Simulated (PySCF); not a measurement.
**C3H7BO2Si: a tour of settings**

Which settings matter for C3H7BO2Si (`CC#C[SiH2]B(O)O`)?

Computed with PySCF 2.14.0, with density-fitted response routines of our own, on a single molecule, in the gas phase or a continuum. Atoms are numbered from 0 throughout.

## 1. The starting structure

14 atoms, charge 0, multiplicity 1; geometry from: GFN2-xTB.

Bonds of the start (Å): C0–C1 1.45, C1–C2 1.21, C2–Si3 1.85, Si3–B4 1.98, B4–O5 1.35, B4–O6 1.37, C0–H7 1.09, C0–H8 1.09, C0–H9 1.09, Si3–H10 1.48, Si3–H11 1.48, O5–H12 0.96, O6–H13 0.95.

## 2. NMR shieldings: PBE0/pcSseg-1

Job settings and geometry (Å):

```
{"job": {"kind": "nmr", "xc": "PBE0", "basis": "pcSseg-1"}, "charge": 0, "multiplicity": 1}
C      3.298633    -0.325165     0.808480
C      1.967350     0.006842     0.348761
C      0.861430     0.285760    -0.041283
Si    -0.845591     0.680980    -0.622015
B     -2.275133    -0.186589     0.430335
O     -1.975376    -1.258500     1.191850
O     -3.586474     0.205991     0.445231
H      3.746297    -1.063979     0.143807
H      3.925100     0.566894     0.816585
H      3.255090    -0.737748     1.816525
H     -0.943604     2.161957    -0.609658
H     -0.878246     0.334030    -2.060889
H     -2.718045    -1.635971     1.669708
H     -3.832109     0.965026    -0.079579
```

Level: GIAO PBE0/pcSseg-1 NMR shielding, non-relativistic, gas phase.

The run is started by

```
$ OMP_NUM_THREADS=1 python probes_run.py task.json out
```

This one command runs all jobs of the session in turn.

The log of the run:

```text
coarse grid: 12480 points
cycle   1  E = -582.6524124109  dE =  8.430e-01  |g| = 9.005e-01  |ddm| = 3.581e+00
cycle   2  E = -582.5172784832  dE =  1.351e-01  |g| = 1.247e+00  |ddm| = 1.560e+00
cycle   3  E = -582.8053688143  dE = -2.881e-01  |g| = 1.053e-01  |ddm| = 9.180e-01
cycle   4  E = -582.8069695797  dE = -1.601e-03  |g| = 6.231e-02  |ddm| = 1.147e-01
cycle   5  E = -582.8077714949  dE = -8.019e-04  |g| = 2.702e-02  |ddm| = 5.990e-02
cycle   6  E = -582.8079483758  dE = -1.769e-04  |g| = 3.787e-03  |ddm| = 2.293e-02
cycle   7  E = -582.8079516078  dE = -3.232e-06  |g| = 1.475e-03  |ddm| = 4.929e-03
final grid: 116784 points
cycle   8  E = -582.8677403671  dE = -3.092e-05  |g| = 7.660e-03  |ddm| = 3.638e-02
cycle   9  E = -582.8677329967  dE =  7.370e-06  |g| = 1.015e-02  |ddm| = 1.230e-02
cycle  10  E = -582.8677519583  dE = -1.896e-05  |g| = 1.071e-03  |ddm| = 6.159e-03
cycle  11  E = -582.8677521921  dE = -2.338e-07  |g| = 3.149e-04  |ddm| = 1.014e-03
cycle  12  E = -582.8677522056  dE = -1.352e-08  |g| = 1.974e-04  |ddm| = 3.309e-04
cycle  13  E = -582.8677522150  dE = -9.407e-09  |g| = 3.374e-05  |ddm| = 1.581e-04
cycle  14  E = -582.8677522152  dE = -2.092e-10  |g| = 1.453e-05  |ddm| = 3.077e-05
converged SCF energy = -582.8677522152

GIAO shielding tensors (ppm)
atom      isotropic    diamagn.    paramagn.     s11        s22        s33       span
  0 C      180.585     251.202     -70.617    172.027    172.351    197.378     25.352
  1 C       73.536     274.789    -201.253    -24.412    -23.861    268.882    293.294
  2 C      108.827     258.024    -149.197     25.637     29.905    270.940    245.303
  3 Si     460.409     884.011    -423.602    425.812    459.672    495.742     69.930
  4 B       70.819     199.065    -128.246     52.716     63.006     96.734     44.019
  5 O      184.843     388.615    -203.772     62.717    225.922    265.891    203.174
  6 O      178.286     384.732    -206.446     21.304    252.901    260.651    239.347
  7 H       29.649      28.133       1.516     24.699     27.937     36.310     11.611
  8 H       29.678      26.862       2.817     24.638     27.933     36.464     11.826
  9 H       29.631      28.980       0.651     24.530     28.196     36.168     11.638
 10 H       27.607      30.113      -2.506     23.639     26.719     32.464      8.825
 11 H       27.478      29.814      -2.336     23.718     26.372     32.344      8.626
 12 H       26.795      29.398      -2.603     21.979     22.410     35.995     14.016
 13 H       27.082      31.105      -4.024     22.009     23.962     35.275     13.266
```

Run time: 18 s. Hardware: 1 thread of Intel Xeon Platinum 8488C, shared host; peak memory 0.72 GiB.

The references, computed at this level on geometries of the same kind, shield at (ppm): 1H TMS 31.72, 13C TMS 186.9, 29Si TMS 349.2, 17O H2O 336.1, 11B BF3·OEt2 100.1. Their shielding less the atom's gives the shift. The references are single molecules in the gas phase, so shifts against H2O, NH3, PH3, H3PO4 or CFCl3 are not on the usual liquid scales and can be off by tens of ppm. Atoms listed in one row are averaged.

| atoms | environment | σ (ppm) | δ (ppm) | δ scaled to CDCl3 |
| --- | --- | --- | --- | --- |
| C1 | alkyne carbon | 73.5 | 113.4 | 108.8 |
| C2 | alkyne carbon | 108.8 | 78.1 | 74.3 |
| C0 | propargylic methyl carbon | 180.6 | 6.3 | 4.3 |
| H12, H13 | hydrogen on an oxygen bonded to B | 26.94 | 4.78 | – |
| H10, H11 | hydrogen on a silicon bonded to C, B | 27.54 | 4.17 | – |
| H7, H8, H9 | hydrogen on a propargylic methyl carbon | 29.65 | 2.06 | 2.05 |
| Si3 | silicon bonded to C, B, 2 H | 460.4 | -111.3 | – |
| B4 | boron bonded to 2 O, Si | 70.8 | 29.2 | – |
| O5, O6 | oxygen bonded to B, H | 181.6 | 154.5 | – |

The scaled column applies a straight-line fit of computed shieldings to shifts measured in CDCl3 (root-mean-square error 0.16 ppm for H, 1.9 ppm for C).

The run also stored atomic charges by several schemes (e):

| atoms | Mulliken | IAO | Hirshfeld | ESP fit |
| --- | --- | --- | --- | --- |
| C0 | -0.16 | -0.44 | -0.09 | -0.53 |
| C1 | -0.12 | 0.00 | -0.03 | 0.19 |
| C2 | -0.41 | -0.36 | -0.18 | -0.37 |
| Si3 | 0.41 | 0.57 | 0.26 | 0.24 |
| B4 | 0.30 | 0.27 | 0.17 | 0.56 |
| O5, O6 | -0.40 | -0.53 | -0.25 | -0.68 |

Mayer bond orders: C0–C1 1.17, C1–C2 2.53, C2–Si3 1.02, Si3–B4 0.91, B4–O5 1.26, B4–O6 1.18.

## 3. TDDFT and polarisability: PBE0/def2-SVPD

Settings changed since step 2:

```diff
@@ -1,2 +1,2 @@
-{"job": {"kind": "nmr", "xc": "PBE0", "basis": "pcSseg-1"}, "charge": 0, "multiplicity": 1}
+{"job": {"kind": "uv", "xc": "PBE0", "basis": "def2-SVPD", "nstates": 6, "ntriplets": 2}, "charge": 0, "multiplicity": 1}
 C      3.298633    -0.325165     0.808480
```

Method: TDDFT PBE0/def2-SVPD, vertical, gas phase, core orbitals frozen in the response.

The log of the run:

```text
coarse grid: 12480 points
cycle   1  E = -582.3844478017  dE =  7.903e-01  |g| = 8.511e-01  |ddm| = 8.015e+00
cycle   2  E = -582.2264085596  dE =  1.580e-01  |g| = 1.239e+00  |ddm| = 2.835e+00
cycle   3  E = -582.5302533966  dE = -3.038e-01  |g| = 1.017e-01  |ddm| = 1.509e+00
cycle   4  E = -582.5317434404  dE = -1.490e-03  |g| = 6.344e-02  |ddm| = 2.464e-01
cycle   5  E = -582.5326270730  dE = -8.836e-04  |g| = 2.663e-02  |ddm| = 1.162e-01
cycle   6  E = -582.5328026653  dE = -1.756e-04  |g| = 3.600e-03  |ddm| = 4.233e-02
cycle   7  E = -582.5328063058  dE = -3.641e-06  |g| = 9.363e-04  |ddm| = 1.162e-02
final grid: 116784 points
cycle   8  E = -582.6222198597  dE = -3.051e-05  |g| = 7.041e-03  |ddm| = 7.809e-02
cycle   9  E = -582.6222129947  dE =  6.865e-06  |g| = 9.345e-03  |ddm| = 2.054e-02
cycle  10  E = -582.6222306262  dE = -1.763e-05  |g| = 1.114e-03  |ddm| = 1.010e-02
cycle  11  E = -582.6222308988  dE = -2.725e-07  |g| = 3.352e-04  |ddm| = 2.273e-03
cycle  12  E = -582.6222309205  dE = -2.168e-08  |g| = 1.628e-04  |ddm| = 6.179e-04
cycle  13  E = -582.6222309271  dE = -6.620e-09  |g| = 1.936e-05  |ddm| = 2.516e-04
cycle  14  E = -582.6222309271  dE = -6.457e-11  |g| = 1.222e-05  |ddm| = 4.033e-05
converged SCF energy = -582.6222309271

Static polarisability (au): isotropic 86.554, principal 63.844 77.534 118.284

Singlet excitations
state   eV       nm        f      main configurations
  1   5.7422    215.9   0.00336   H->L 0.81
  2   5.9838    207.2   0.01202   H-1->L 0.79, H->L+3 0.09
  3   6.2090    199.7   0.00215   H-1->L+3 0.57, H->L+3 0.14, H-1->L+2 0.08
  4   6.4844    191.2   0.00994   H->L+5 0.23, H->L+2 0.20, H->L+1 0.14
  5   6.5293    189.9   0.01041   H->L+1 0.53, H-1->L+5 0.16
  6   6.6291    187.0   0.00223   H->L+1 0.29, H->L+5 0.26, H-1->L+5 0.11

Triplet excitations (Tamm-Dancoff, eV): 4.9491 5.2014
```

It took 26 s on 1 thread of Intel Xeon Platinum 8488C, shared host; peak memory 0.84 GiB.

Frontier orbitals and where they lie:

| orbital | eV | atoms |
| --- | --- | --- |
| HOMO−3 | -9.60 | O5 48 %, O6 37 %, B4 8 % |
| HOMO−2 | -8.90 | Si3 26 %, B4 20 %, O6 14 % |
| HOMO−1 | -7.44 | C2 38 %, C1 36 %, C0 7 % |
| HOMO | -7.36 | C2 35 %, C1 34 %, Si3 8 % |
| LUMO | -0.36 | B4 28 %, Si3 27 %, O5 12 % |
| LUMO+1 | 0.03 | B4 36 %, O6 19 %, H13 14 % |
| LUMO+2 | 0.45 | Si3 20 %, O6 13 %, O5 13 % |

With each of the 6 states as a Gaussian band of 0.4 eV half-width at 1/e, the curve within the window shown has maxima at 193 nm (ε 1,100) L/(mol cm). Beyond the last state computed it falls off for lack of states. The curve at chosen wavelengths:

nm, ε (L/mol/cm) and a bar:
```
      179        329 #########
      181        469 #############
      184        698 ###################
      186        839 #######################
      189        996 ############################
      191       1053 #############################
      194       1072 ##############################
      196       1052 #############################
      199        995 ############################
      201        951 ###########################
      204        882 #########################
      206        834 #######################
      209        753 #####################
      211        692 ###################
      214        590 ################
      216        518 ##############
      219        410 ###########
      221        342 #########
      224        252 #######
      226        200 #####
      229        137 ###
      231        104 ##
      234         67 #
      236         49 #
      239         30 
      241         21
```

Ground-state properties from the same run:

| property | computed |
| --- | --- |
| dipole moment (D) | 0.70 |
| polarisability (Å³) | 12.83 |
| HOMO–LUMO gap (eV) | 7.00 |
| −ε(HOMO) (eV) | 7.36 |

## 4. Shielding tensors: PBE0/pcseg-1 in dimethylsulfoxide

Settings changed since step 3:

```diff
@@ -1,2 +1,2 @@
-{"job": {"kind": "uv", "xc": "PBE0", "basis": "def2-SVPD", "nstates": 6, "ntriplets": 2}, "charge": 0, "multiplicity": 1}
+{"job": {"kind": "nmr", "xc": "PBE0", "basis": "pcseg-1", "solvent": "dimethylsulfoxide", "pop": true, "scf": {"guess": "sap"}, "grid": 4}, "charge": 0, "multiplicity": 1}
 C      3.298633    -0.325165     0.808480
```

Method: GIAO PBE0/pcseg-1 NMR shielding, non-relativistic, IEF-PCM dimethylsulfoxide.

The log of the run:

```text
final grid: 309328 points
cycle   1  E = -581.2744450105  dE =  1.231e-01  |g| = 2.434e+00  |ddm| = 5.355e+00
cycle   2  E = -580.3598251643  dE =  9.146e-01  |g| = 3.206e+00  |ddm| = 5.060e+00
cycle   3  E = -582.7117626654  dE = -2.352e+00  |g| = 7.447e-01  |ddm| = 2.732e+00
cycle   4  E = -582.8198367479  dE = -1.081e-01  |g| = 3.424e-01  |ddm| = 9.818e-01
cycle   5  E = -582.8484952603  dE = -2.866e-02  |g| = 8.708e-02  |ddm| = 3.784e-01
cycle   6  E = -582.8500366736  dE = -1.541e-03  |g| = 1.296e-02  |ddm| = 6.980e-02
cycle   7  E = -582.8500743225  dE = -3.765e-05  |g| = 3.133e-03  |ddm| = 2.321e-02
cycle   8  E = -582.8500768925  dE = -2.570e-06  |g| = 8.813e-04  |ddm| = 4.432e-03
cycle   9  E = -582.8500770488  dE = -1.564e-07  |g| = 4.040e-04  |ddm| = 1.067e-03
cycle  10  E = -582.8500770792  dE = -3.034e-08  |g| = 6.492e-05  |ddm| = 3.486e-04
cycle  11  E = -582.8500770802  dE = -1.063e-09  |g| = 1.072e-05  |ddm| = 1.268e-04
cycle  12  E = -582.8500770803  dE = -3.706e-11  |g| = 3.860e-06  |ddm| = 2.837e-05
converged SCF energy = -582.8500770803

GIAO shielding tensors (ppm)
atom      isotropic    diamagn.    paramagn.     s11        s22        s33       span
  0 C      191.097     251.422     -60.325    181.461    181.676    210.154     28.692
  1 C       82.389     271.003    -188.614    -10.919    -10.709    268.794    279.714
  2 C      122.784     253.677    -130.892     46.291     49.413    272.649    226.358
  3 Si     447.908     886.941    -439.033    405.796    446.823    491.105     85.308
  4 B       78.073     200.730    -122.657     58.197     72.561    103.461     45.264
  5 O      202.960     389.213    -186.253     79.431    240.376    289.074    209.643
  6 O      192.570     383.745    -191.175     35.386    259.695    282.629    247.243
  7 H       29.539      27.263       2.276     24.527     27.783     36.306     11.780
  8 H       29.555      26.002       3.553     24.463     27.764     36.438     11.975
  9 H       29.534      28.078       1.456     24.397     28.021     36.184     11.787
 10 H       27.803      31.501      -3.697     23.769     26.870     32.771      9.003
 11 H       27.713      31.331      -3.618     23.921     26.559     32.658      8.737
 12 H       26.401      28.926      -2.524     21.250     21.908     36.046     14.797
 13 H       26.277      30.509      -4.232     20.805     23.167     34.858     14.053
```

Run time: 33 s. Hardware: 1 thread of Intel Xeon Platinum 8488C, shared host; peak memory 0.83 GiB.

Key values: σ C1 82.4, C2 122.8, C0 191.1, Si3 447.9, H12 26.34, H10 27.76 ppm (means over like atoms).

[end of part 1 of 2]
